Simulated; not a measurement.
**CH3BF2S (SMILES CSB(F)F): RPA@PBE0/def2-SVP**

Aim: the vertical singlet–triplet gap of CH3BF2S at RPA@PBE0/def2-SVP, from 2 runs. 

The calculation is run with an electronic-structure code.

112 further runs of the same task are left out: 112 set aside as unsound or not needed. Runs told in other sessions of the task aren't counted.

### Step 1. The molecule

CH3BF2S has 8 atoms, charge 0, and is taken as a singlet. As SMILES, `CSB(F)F`. The coordinates come from a PBE0-D4/def2-TZVP relaxation.

Bond lengths: C1–S2 1.812 Å, S2–B3 1.791 Å, B3–F4 1.320 Å, B3–F5 1.323 Å, C1–H6 1.088 Å, C1–H7 1.089 Å, C1–H8 1.088 Å. Angles: C1–S2–B3 101.2°, S2–B3–F4 119.6°, S2–B3–F5 122.5°, F4–B3–F5 117.9°, S2–C1–H6 110.8°, S2–C1–H7 106.5°, S2–C1–H8 110.8°, H6–C1–H7 109.3°, H6–C1–H8 110.0°, H7–C1–H8 109.3°.

### Step 2. A single-point energy at RPA@PBE0/def2-SVP

Contents of run.yaml:

```yaml
crystal:
  periodic: [false, false, false]
  atoms:
    - {symbol: C, position_ang: [-0.803300, 0.136900, 0.921900]}
    - {symbol: S, position_ang: [0.719300, -0.779600, 0.569900]}
    - {symbol: B, position_ang: [1.068100, -0.245300, -1.103500]}
    - {symbol: F, position_ang: [2.133800, -0.711800, -1.727700]}
    - {symbol: F, position_ang: [0.295400, 0.609600, -1.753200]}
    - {symbol: H, position_ang: [-0.637500, 1.209000, 0.840300]}
    - {symbol: H, position_ang: [-1.080700, -0.107300, 1.946100]}
    - {symbol: H, position_ang: [-1.603000, -0.168600, 0.250500]}
basis:
  gaussian:
    orbitals: def2-SVP
hamiltonian:
  xc: {name: PBE0}
correlation:
  method: rpa
  frozen_orbitals: {B: 1, C: 1, F: 1, H: 0, S: 5}
accuracy: high
```

Run with:

```bash
$ dft run run.yaml --threads 1 --pin off --max-ram 2610MiB --events-out events.jsonl --progress --plain --runs-dir runs
```

The program printed:

```text
Warning: RAYON_NUM_THREADS=1 ignored (pool sized by the plan → 1); use --threads N
Functional definition: PBE0
  name "PBE0"
  parameter a = 0.25
  parameter kappa = 0.804
  parameter beta = 0.06672455060314922
  exchange = (1 - a)*pbe_x(kappa = kappa, mu = beta*pi^2/3) + a*exact_x
  correlation = pbe_c(beta = beta)
2007 factors; integrals over basis functions are off by at most 7.5e-9 eV
mean field evaluation 1: about -18011.5259 eV, gradient 4.3e1 eV
mean field evaluation 2: about -18011.7506 eV, gradient 4.3e1 eV
mean field evaluation 4: about -18015.2965 eV, gradient 4.6e0 eV
mean field evaluation 8: about -18015.3465 eV, gradient 5.5e-2 eV
mean field evaluation 16: about -18015.3465 eV, gradient 1.5e-5 eV
mean field -18015.34651806 eV, -662.0517732983 hartree, gradient 9.5e-8 eV, S^2 0.000000; 0 other end points of the search recorded, 0 dependent functions left out
9 core orbitals not correlated: weight in the atoms' cores, before any rotation towards them, 1.000 or more for the frozen orbitals, at most 0.000 for the correlated occupied ones
reference -17973.26462127 eV, -660.5052921154 hartree; 15, 15 occupied and 65, 65 virtual orbitals, 2007 factors
Total energy: -18000.92630336 eV, -661.5218401824 hartree
```

Run time: 13 s. Hardware: 1 thread of Arm Neoverse V1, shared host; peak memory 0.33 GiB.

### Step 3. The triplet

Contents of molecule.yaml:

```yaml
crystal:
  periodic: [false, false, false]
  atoms:
    - {symbol: C, position_ang: [-0.803300, 0.136900, 0.921900]}
    - {symbol: S, position_ang: [0.719300, -0.779600, 0.569900]}
    - {symbol: B, position_ang: [1.068100, -0.245300, -1.103500]}
    - {symbol: F, position_ang: [2.133800, -0.711800, -1.727700]}
    - {symbol: F, position_ang: [0.295400, 0.609600, -1.753200]}
    - {symbol: H, position_ang: [-0.637500, 1.209000, 0.840300]}
    - {symbol: H, position_ang: [-1.080700, -0.107300, 1.946100]}
    - {symbol: H, position_ang: [-1.603000, -0.168600, 0.250500]}
basis:
  gaussian:
    orbitals: def2-SVP
magnetization:
  spin_polarized: true
  initial_magnetization: 2
hamiltonian:
  xc: pbe0
correlation:
  method: rpa
  frozen_orbitals: {B: 1, C: 1, F: 1, H: 0, S: 5}
accuracy: high
```

Run with:

```bash
$ dft run molecule.yaml --threads 1 --pin off --max-ram 2610MiB --events-out events.jsonl --progress --plain --runs-dir runs
```

The program printed, shortened:

```text
Warning: RAYON_NUM_THREADS=1 ignored (pool sized by the plan → 1); use --threads N
Functional definition: PBE0
  name "PBE0"
[...]
2007 factors; integrals over basis functions are off by at most 7.5e-9 eV
[...]
mean field -18009.17690282 eV, -661.8250441200 hartree, gradient 6.4e-8 eV, S^2 2.004626; 4 other end points of the search recorded, 0 dependent functions left out
9 core orbitals not correlated: weight in the atoms' cores, before any rotation towards them, 1.000 or more for the frozen orbitals, at most 0.000 for the correlated occupied ones
reference -17966.65375689 eV, -660.2623473302 hartree; 16, 14 occupied and 64, 66 virtual orbitals, 2007 factors
Total energy: -17994.44667303 eV, -661.2837181600 hartree
```

Run time: 50 s. Hardware: 1 thread of Arm Neoverse V1, shared host; peak memory 0.58 GiB.

### Step 4. Outcome

Level: RPA@PBE0/def2-SVP, 9 core orbitals frozen.

| quantity | value |
| --- | --- |
| singlet: total energy | -661.52184 Eh |
| singlet: RPA correlation energy (valence) | -1016.5 mEh |
| triplet: total energy | -661.28372 Eh |
| triplet: RPA correlation energy (valence) | -1021.4 mEh |
| triplet: ⟨S²⟩ of the reference determinant | 2.005 |
| vertical energy of the triplet above the singlet | 6.480 eV |

In words: At this shape the triplet lies 6.48 eV (625 kJ/mol) above the singlet.
